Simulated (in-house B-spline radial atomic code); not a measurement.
# Se¹⁴⁺: ionisation energy by several methods

Wanted: one ionisation energy, Se¹⁴⁺ to configuration [Ar] 3d1, up the ladder of functionals.

Program: in-house B-spline radial atomic code version 1. Level of theory: scalar-relativistic (X2C), several functionals, spin-polarised; spherical all-electron atom at the radial basis limit. These are calculated values, not measurements, unless marked.

### 1 The atom as given

| Quantity | Value |
| --- | --- |
| element | selenium (Z = 34) |
| charge | +14 |
| electrons | 20 |
| configuration | [Ar] 3d2 |
| nucleus | Fermi, rms radius 4.140 fm |

The outer shells:

[Ar] 3d2
```
[Ar] core
3d [↑ ][↑ ][  ][  ][  ]
```

Where spins are not typed, each open shell is filled with up spins first.

### 2 PBE, a GGA

The run's settings:

```ini
Z = 34
electrons = 20.0
configuration = [Ar] 3d2
hamiltonian = x2c
method = pbe,pbe
spin_polarised = True
nucleus = fermi
rms_radius = 4.14
mass_number = 80
atomic_mass = 79.916521761
speed_of_light = 137.035999084
```

From the run's result record (rounded, not every field):

```text
{
  "status": "converged",
  "scf [iteration, energy, orbital gradient]": [
    [1, -2322.01887564, 1.28],
    [2, -2335.6576519, 0.38],
    [3, -2336.60763444, 0.141],
    [4, -2336.74058955, 0.0525],
    [5, -2336.75946591, 0.0134],
    [6, -2336.76106762, 0.000201],
    [7, -2336.76106784, 8.27e-06],
    [8, -2336.76106784, 1.96e-07]
  ],
  "energy [hartree]": {"total": -2336.76106784, "kinetic": 2395.80158999, "nuclear": -5305.43290507, "coulomb": 646.485657449, "xc": -73.6154102033},
  "orbitals [hartree, bohr; first row names the columns]": [
    ["name", "occ", "eps", "<r>", "<r^2>", "<1/r>", "r_max"],
    ["1s up", 1.0, -475.65897, 0.043686, 0.0025815, 35.326, 0.028329],
    ["1s down", 1.0, -475.65862, 0.043686, 0.0025814, 35.326, 0.028329],
    ["2s up", 1.0, -75.840942, 0.19497, 0.04484, 7.7846, 0.16433],
    ["2s down", 1.0, -75.717055, 0.19475, 0.044737, 7.7948, 0.16421],
    ["2p up", 3.0, -68.757915, 0.17044, 0.035518, 7.5007, 0.13158],
    ["2p down", 3.0, -68.665618, 0.1702, 0.035411, 7.5093, 0.13148],
    ["3s up", 1.0, -22.281627, 0.52208, 0.3107, 2.7946, 0.47788],
    ["3s down", 1.0, -22.108453, 0.52352, 0.31239, 2.7829, 0.47858],
    ["3p up", 3.0, -20.019735, 0.51858, 0.31073, 2.6634, 0.46824],
    ["3p down", 3.0, -19.843617, 0.52038, 0.31287, 2.6512, 0.46917],
    ["3d up", 2.0, -16.524298, 0.48415, 0.27516, 2.4875, 0.39598]
  ],
  "sum_r [bohr^k]": {"-1": 157.7577, "1": 6.629798, "2": 3.351744},
  "radius_at_0.001 [bohr]": 1.459,
  "radius_enclosing [bohr]": {"0.5": 0.2708, "0.9": 0.6582, "0.99": 0.9693},
  "slater [hartree]": {
    "F0(3p up,3p up)": 1.7347,
    "F2(3p up,3p up)": 0.87738,
    "F0(3p up,3p down)": 1.7317,
    "F2(3p up,3p down)": 0.87616,
    "F0(3p up,3d up)": 1.7852,
    "F2(3p up,3d up)": 0.87065,
    "G1(3p up,3d up)": 0.9915,
    "G3(3p up,3d up)": 0.64286,
    "F0(3p down,3p down)": 1.7288,
    "F2(3p down,3p down)": 0.87495,
    "F0(3p down,3d up)": 1.7819,
    "F2(3p down,3d up)": 0.86904,
    "F0(3d up,3d up)": 1.8717,
    "F2(3d up,3d up)": 0.94598,
    "F4(3d up,3d up)": 0.60676
  },
  "ionisation_energy [hartree]": 17.3457227
}
```

It took 0.22 s on 1 thread, shared host.

The run also solves the next ion with the same method; the record keeps the difference, ionisation_energy. radius_at_0.001 is where the density falls to 0.001 electrons per bohr³.

Radial density 4πr²n(r) and radial functions P(r) = rR(r):

| r (bohr) | 4πr²n | 3p down | 3d up |
| --- | --- | --- | --- |
| 0.00274 | 2.953 | 0.0047 | 0.0000 |
| 0.00387 | 5.162 | 0.0088 | 0.0001 |
| 0.00544 | 8.707 | 0.0162 | 0.0001 |
| 0.00766 | 14.14 | 0.0300 | 0.0004 |
| 0.0108 | 21.72 | 0.0548 | 0.0010 |
| 0.0152 | 30.69 | 0.0983 | 0.0025 |
| 0.0214 | 38.78 | 0.1716 | 0.0065 |
| 0.0301 | 42.32 | 0.2873 | 0.0163 |
| 0.0424 | 39.42 | 0.4545 | 0.0395 |
| 0.0598 | 34.96 | 0.6589 | 0.0917 |
| 0.0842 | 38.59 | 0.8319 | 0.1995 |
| 0.119 | 48.42 | 0.8316 | 0.4018 |
| 0.167 | 45.05 | 0.4837 | 0.7145 |
| 0.235 | 26.49 | -0.2656 | 1.1049 |
| 0.331 | 20.11 | -1.1278 | 1.4181 |
| 0.466 | 23.74 | -1.5315 | 1.4228 |
| 0.656 | 13.42 | -1.1825 | 1.0266 |
| 0.924 | 2.477 | -0.5117 | 0.4749 |
| 1.30 | 0.1127 | -0.1077 | 0.1197 |
| 1.83 | 0.0007828 | -0.0084 | 0.0125 |

Clear maxima of the radial density (full grid of the record): 0.030, 0.14, 0.47 bohr.

X-ray form factor of the spherical density:

| sinθ/λ (1/Å) | f (electrons) |
| --- | --- |
| 0 | 20.000 |
| 0.1 | 19.755 |
| 0.2 | 19.050 |
| 0.3 | 17.961 |
| 0.4 | 16.604 |
| 0.6 | 13.582 |
| 0.8 | 10.832 |
| 1 | 8.769 |
| 1.4 | 6.507 |
| 1.8 | 5.379 |
| 2.5 | 3.779 |
| 4 | 1.733 |
| 6 | 1.100 |

### 3 OLYP, a GGA

The settings differ from step 2 so:

```diff
@@ -4,3 +4,3 @@
 hamiltonian = x2c
-method = pbe,pbe
+method = optx,lyp
 spin_polarised = True
```

From the record:

```text
{
  "status": "converged",
  "iterations": 8,
  "energy [hartree]": {"total": -2337.53245134, "kinetic": 2396.5012375, "nuclear": -5306.57113601, "coulomb": 646.964525638, "xc": -74.427078475},
  "orbitals [hartree, bohr; first row names the columns]": [
    ["name", "occ", "eps", "<r>"],
    ["1s up", 1.0, -475.63405, 0.043694],
    ["1s down", 1.0, -475.63339, 0.043693],
    ["2s up", 1.0, -75.942835, 0.19492],
    ["2s down", 1.0, -75.806165, 0.19461],
    ["2p up", 3.0, -68.869273, 0.17039],
    ["2p down", 3.0, -68.77036, 0.17007],
    ["3s up", 1.0, -22.337813, 0.52138],
    ["3s down", 1.0, -22.149613, 0.52296],
    ["3p up", 3.0, -20.074834, 0.51779],
    ["3p down", 3.0, -19.879116, 0.5199],
    ["3d up", 2.0, -16.581093, 0.48323]
  ],
  "sum_r [bohr^k]": {"-1": 157.7899, "1": 6.622179, "2": 3.342918},
  "ionisation_energy [hartree]": 17.3998395
}
```

Wall time 0.21 s (1 thread, shared host).

### 4 PBEsol, a GGA

The settings differ from step 3 so:

```diff
@@ -4,3 +4,3 @@
 hamiltonian = x2c
-method = optx,lyp
+method = pbesol
 spin_polarised = True
```

From the record:

```text
{
  "status": "converged",
  "iterations": 8,
  "energy [hartree]": {"total": -2335.09898785, "kinetic": 2393.85166504, "nuclear": -5303.36210679, "coulomb": 646.340391243, "xc": -71.9289373423},
  "orbitals [hartree, bohr; first row names the columns]": [
    ["name", "occ", "eps", "<r>"],
    ["1s up", 1.0, -475.28693, 0.04371],
    ["1s down", 1.0, -475.28594, 0.043709],
    ["2s up", 1.0, -75.790242, 0.1951],
    ["2s down", 1.0, -75.664076, 0.19488],
    ["2p up", 3.0, -68.72868, 0.17051],
    ["2p down", 3.0, -68.634159, 0.17027],
    ["3s up", 1.0, -22.261298, 0.52233],
    ["3s down", 1.0, -22.08915, 0.52371],
    ["3p up", 3.0, -20.007753, 0.51863],
    ["3p down", 3.0, -19.83246, 0.52037],
    ["3d up", 2.0, -16.521576, 0.48392]
  ],
  "sum_r [bohr^k]": {"-1": 157.694, "1": 6.630641, "2": 3.352217},
  "ionisation_energy [hartree]": 17.3432294
}
```

Wall time 0.2 s (1 thread, shared host).

### 5 BLYP, a GGA

The settings differ from step 4 so:

```diff
@@ -4,3 +4,3 @@
 hamiltonian = x2c
-method = pbesol
+method = b88,lyp
 spin_polarised = True
```

From the record:

```text
{
  "status": "converged",
  "iterations": 8,
  "energy [hartree]": {"total": -2337.20694416, "kinetic": 2396.27231743, "nuclear": -5305.9606473, "coulomb": 646.546549562, "xc": -74.0651638579},
  "orbitals [hartree, bohr; first row names the columns]": [
    ["name", "occ", "eps", "<r>"],
    ["1s up", 1.0, -475.77231, 0.043684],
    ["1s down", 1.0, -475.7718, 0.043684],
    ["2s up", 1.0, -75.849639, 0.195],
    ["2s down", 1.0, -75.727416, 0.19479],
    ["2p up", 3.0, -68.774953, 0.17043],
    ["2p down", 3.0, -68.68336, 0.1702],
    ["3s up", 1.0, -22.26897, 0.52224],
    ["3s down", 1.0, -22.092865, 0.5236],
    ["3p up", 3.0, -20.012641, 0.51866],
    ["3p down", 3.0, -19.834136, 0.52035],
    ["3d up", 2.0, -16.523541, 0.48413]
  ],
  "sum_r [bohr^k]": {"-1": 157.7734, "1": 6.630196, "2": 3.353255},
  "ionisation_energy [hartree]": 17.3459811
}
```

It took 0.2 s on 1 thread, shared host.

### 6 LDA (PW92)

The settings differ from step 5 so:

```diff
@@ -4,3 +4,3 @@
 hamiltonian = x2c
-method = b88,lyp
+method = lda,pw
 spin_polarised = True
```

From the record:

```text
{
  "status": "converged",
  "iterations": 8,
  "energy [hartree]": {"total": -2333.35501795, "kinetic": 2391.36696084, "nuclear": -5300.75299505, "coulomb": 646.186180619, "xc": -70.1551643532},
  "orbitals [hartree, bohr; first row names the columns]": [
    ["name", "occ", "eps", "<r>"],
    ["1s up", 1.0, -474.85407, 0.043746],
    ["1s down", 1.0, -474.85186, 0.043745],
    ["2s up", 1.0, -75.746353, 0.1953],
    ["2s down", 1.0, -75.619909, 0.19511],
    ["2p up", 3.0, -68.730622, 0.17058],
    ["2p down", 3.0, -68.633816, 0.17037],
    ["3s up", 1.0, -22.238604, 0.52283],
    ["3s down", 1.0, -22.070873, 0.52417],
    ["3p up", 3.0, -20.002706, 0.51877],
    ["3p down", 3.0, -19.833238, 0.52043],
    ["3d up", 2.0, -16.533799, 0.48359]
  ],
  "sum_r [bohr^k]": {"-1": 157.6132, "1": 6.632523, "2": 3.354755},
  "ionisation_energy [hartree]": 17.3571582
}
```

Run time: 0.19 s. Hardware: 1 thread, shared host.

### 7 Results

| method | rung | total energy (hartree) | ΔSCF (eV) | −ε highest (eV) | ΔSCF less tabulated (eV) |
| --- | --- | --- | --- | --- | --- |
| LDA (PW92) | LDA | -2333.3550 | 472.31 | 449.91 (3d up) | -0.69 |
| PBE | GGA | -2336.7611 | 472.00 | 449.65 (3d up) | -1.00 |
| OLYP | GGA | -2337.5325 | 473.47 | 451.19 (3d up) | +0.47 |
| PBEsol | GGA | -2335.0990 | 471.93 | 449.57 (3d up) | -1.07 |
| BLYP | GGA | -2337.2069 | 472.01 | 449.63 (3d up) | -0.99 |

Against the tabulated ionisation energy, 473 ± 3 eV (tabulated theoretical; NIST Atomic Spectra Database), the best here is OLYP (+0.47 eV) and the worst PBEsol (-1.07 eV, or 0.23 %). The table's own uncertainty is as large as these misses, so the order means little. Relativistic terms that these runs lack can be as large as the gaps between close methods, so the nearest may be so by luck. PBE is off by -1.00 eV. Spin-orbit coupling is left out. Open shells are averaged (over orientations, and over spins where the run is restricted), while tables refer to the lowest levels. For the semilocal functionals minus the highest level recovers only 95 % of their own ΔSCF value, a mark of self-interaction.

Members of this set that are not shown: 1 did not converge; 1 used exact exchange with fractional occupations of an open shell, which is unsound here.

What each method cost (CPU seconds, one thread, shared host; runs marked * also made radial tables):

| method | CPU time | miss (eV) |
| --- | --- | --- |
| LDA (PW92) | 0.19 s | -0.69 |
| OLYP | 0.2 s | +0.47 |
| PBEsol | 0.2 s | -1.07 |
| BLYP | 0.2 s | -0.99 |
| PBE* | 0.22 s | -1.00 |
